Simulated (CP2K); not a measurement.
# C2H4BN (SMILES CB1C=N1): GFN2-xTB

What is the energy difference between two shapes of C2H4BN at GFN2-xTB? 

Program for the calculation: CP2K 2026.2.

4 further runs of the same task are left out: 4 set aside as unsound or not needed.

### Step 1. The structure to begin with

C2H4BN: 8 atoms, total charge 0, spin state singlet. As SMILES, `CB1C=N1`. The coordinates come from a GFN2-xTB relaxation.

Bond lengths: C1–B2 1.557 Å, B2–C3 1.460 Å, B2–N4 1.446 Å, C3–N4 1.304 Å, C1–H5 1.088 Å, C1–H6 1.087 Å, C1–H7 1.089 Å, C3–H8 1.071 Å. Some angles: C1–B2–C3 157.7°, C1–B2–N4 148.9°, C3–B2–N4 53.3°, B2–C3–N4 62.8°, B2–N4–C3 63.9°, B2–C1–H5 112.6°, B2–C1–H6 112.6°, B2–C1–H7 108.9°, B2–C3–H8 166.6°, N4–C3–H8 130.6°.

### Step 2. The energy at GFN2-xTB

molecule.xyz reads:

```xyz
8

C      0.200870     1.205120    -0.197010
B     -0.181460    -0.268740     0.129530
C     -0.033330    -1.719560     0.195760
N     -1.153430    -1.213590     0.632120
H      1.273570     1.379200    -0.145440
H     -0.293020     1.920300     0.456100
H     -0.111850     1.433430    -1.214760
H      0.298640    -2.736180     0.143690
```

gas.inp reads:

```
&GLOBAL
    PROJECT gas
    RUN_TYPE ENERGY
    PRINT_LEVEL MEDIUM
&END GLOBAL

&FORCE_EVAL
    METHOD QS
    &DFT
        &QS
            METHOD XTB
            EPS_DEFAULT 1.0E-10
            &XTB
                GFN_TYPE TBLITE
                &TBLITE
                    METHOD GFN2
                &END TBLITE
                CHECK_ATOMIC_CHARGES F
            &END XTB
        &END QS
        &POISSON
            PERIODIC NONE
            POISSON_SOLVER ANALYTIC
        &END POISSON
        &SCF
            SCF_GUESS ATOMIC
            EPS_SCF 1.0E-07
            MAX_SCF 150
            ADDED_MOS 4
            &DIAGONALIZATION
                ALGORITHM STANDARD
            &END DIAGONALIZATION
            &MIXING
                METHOD DIRECT_P_MIXING
                ALPHA 0.4
            &END MIXING
            &SMEAR ON
                METHOD FERMI_DIRAC
                ELECTRONIC_TEMPERATURE [K] 300
            &END SMEAR
        &END SCF
        &PRINT
            &MOMENTS
                PERIODIC F
                REFERENCE COM
                MAX_MOMENT 1
            &END MOMENTS
            &MO ON
                ENERGIES T
                OCCUPATION_NUMBERS T
                NDIGITS 6
                &EACH
                    QS_SCF 0
                &END EACH
                ADD_LAST NUMERIC
            &END MO
            &HIRSHFELD OFF
            &END HIRSHFELD
        &END PRINT
    &END DFT
    &SUBSYS
        &CELL
            ABC 12.4 14.7 11.8
            PERIODIC NONE
        &END CELL
        &TOPOLOGY
            COORD_FILE_NAME molecule.xyz
            COORD_FILE_FORMAT XYZ
            &CENTER_COORDINATES
            &END CENTER_COORDINATES
        &END TOPOLOGY
    &END SUBSYS
&END FORCE_EVAL
```

The run is started by

```bash
$ OMP_NUM_THREADS=1 cp2k.psmp -i gas.inp -o gas.out
```

The log of the run:

```text
CP2K| version string:                                       CP2K version 2026.2
[...]
 GLOBAL| Method name                                                        CP2K
[...]
 GLOBAL| Run type                                                         ENERGY
[...]
                             - Atoms:                                          8
[...]
                             - Spherical basis functions:                     20
[...]
 Number of electrons:                                                         20
[...]
  *** SCF run converged in    19 steps ***
[...]
  Fermi energy:                                                -0.29075817072928
[...]
 TB_DIPOLE| Moment [Debye]          1.40347666       0.81169760      -0.74223308
 TB_DIPOLE| Derivative [a.u.]       0.00000000       0.00000000       0.00000000
[...]
 ENERGY| Total FORCE_EVAL ( QS ) energy [hartree]            -10.385272720562270
[...]
```

Run time: 0.3 s. Hardware: 1 thread of Arm Neoverse V1, shared host.

### Step 3. The distorted shape at the same level

molecule.xyz reads:

```xyz
8

C      0.216282     1.169011    -0.186041
B     -0.192100    -0.317877     0.139419
C     -0.034603    -1.744744     0.189056
N     -1.172366    -1.221932     0.618235
H      1.278468     1.421791    -0.167186
H     -0.256050     1.895423     0.460169
H     -0.147530     1.424943    -1.249977
H      0.310062    -2.745516     0.151906
```

gas.inp reads:

```
&global
  project gas
  run_type ENERGY
  print_level MEDIUM
&end global

&force_eval
  method QUICKSTEP
  &dft
    &qs
      method XTB
      eps_default 1.0E-10
      &xtb
        gfn_type TBLITE
        &tblite
          method GFN2
        &end tblite
        check_atomic_charges F
      &end xtb
    &end qs
    &poisson
      periodic NONE
      poisson_solver ANALYTIC
    &end poisson
    &scf
      scf_guess ATOMIC
      eps_scf 1.0E-07
      max_scf 150
      added_mos 4
      &diagonalization
        algorithm STANDARD
      &end diagonalization
      &mixing
        method DIRECT_P_MIXING
        alpha 0.4
      &end mixing
      &smear ON
        method FERMI_DIRAC
        electronic_temperature [K] 300
      &end smear
    &end scf
    &print
      &moments
        periodic F
        reference COM
        max_moment 1
      &end moments
      &mo ON
        energies T
        occupation_numbers T
        ndigits 6
        &each
          qs_scf 0
        &end each
        add_last NUMERIC
      &end mo
      &hirshfeld OFF
      &end hirshfeld
    &end print
  &end dft
  &subsys
    &cell
      abc 12.5 14.6 11.9
      periodic NONE
    &end cell
    &topology
      coord_file_name molecule.xyz
      coord_file_format XYZ
      &center_coordinates
      &end center_coordinates
    &end topology
  &end subsys
&end force_eval
```

The run is started by

```bash
$ OMP_NUM_THREADS=1 cp2k.psmp -i gas.inp -o gas.out
```

The log of the run:

```text
CP2K| version string:                                       CP2K version 2026.2
[...]
 GLOBAL| Method name                                                        CP2K
[...]
 GLOBAL| Run type                                                         ENERGY
[...]
                             - Atoms:                                          8
[...]
                             - Spherical basis functions:                     20
[...]
 Number of electrons:                                                         20
[...]
  *** SCF run converged in    18 steps ***
[...]
  Fermi energy:                                                -0.29882597496965
[...]
 TB_DIPOLE| Moment [Debye]          1.37919899       0.60640704      -0.63491531
 TB_DIPOLE| Derivative [a.u.]       0.00000000       0.00000000       0.00000000
[...]
 ENERGY| Total FORCE_EVAL ( QS ) energy [hartree]            -10.380968184249705
[...]
```

Wall time 0.31 s (1 thread of Arm Neoverse V1, shared host).

### Step 4. Results

At GFN2-xTB:

| quantity | value |
| --- | --- |
| first shape: total energy | -10.38527 Eh |
| first shape: dipole moment (from atomic charges alone) | 1.78 D |
| first shape: HOMO energy | -9.62 eV |
| first shape: LUMO energy | -7.02 eV |
| first shape: HOMO–LUMO gap | 2.61 eV |
| distorted shape: total energy | -10.38097 Eh |
| distorted shape: dipole moment (from atomic charges alone) | 1.63 D |
| distorted shape: HOMO energy | -9.74 eV |
| distorted shape: LUMO energy | -7.24 eV |
| distorted shape: HOMO–LUMO gap | 2.51 eV |
| energy change with the atoms displaced | 0.117 eV |

What this shows: With the atoms displaced the energy rises by 0.12 eV (2.7 kcal/mol). The dipole (first shape) comes from point charges on the atoms alone, without atomic dipoles, so it is partial. The dipole (distorted shape) comes from point charges on the atoms alone, without atomic dipoles, so it is partial.
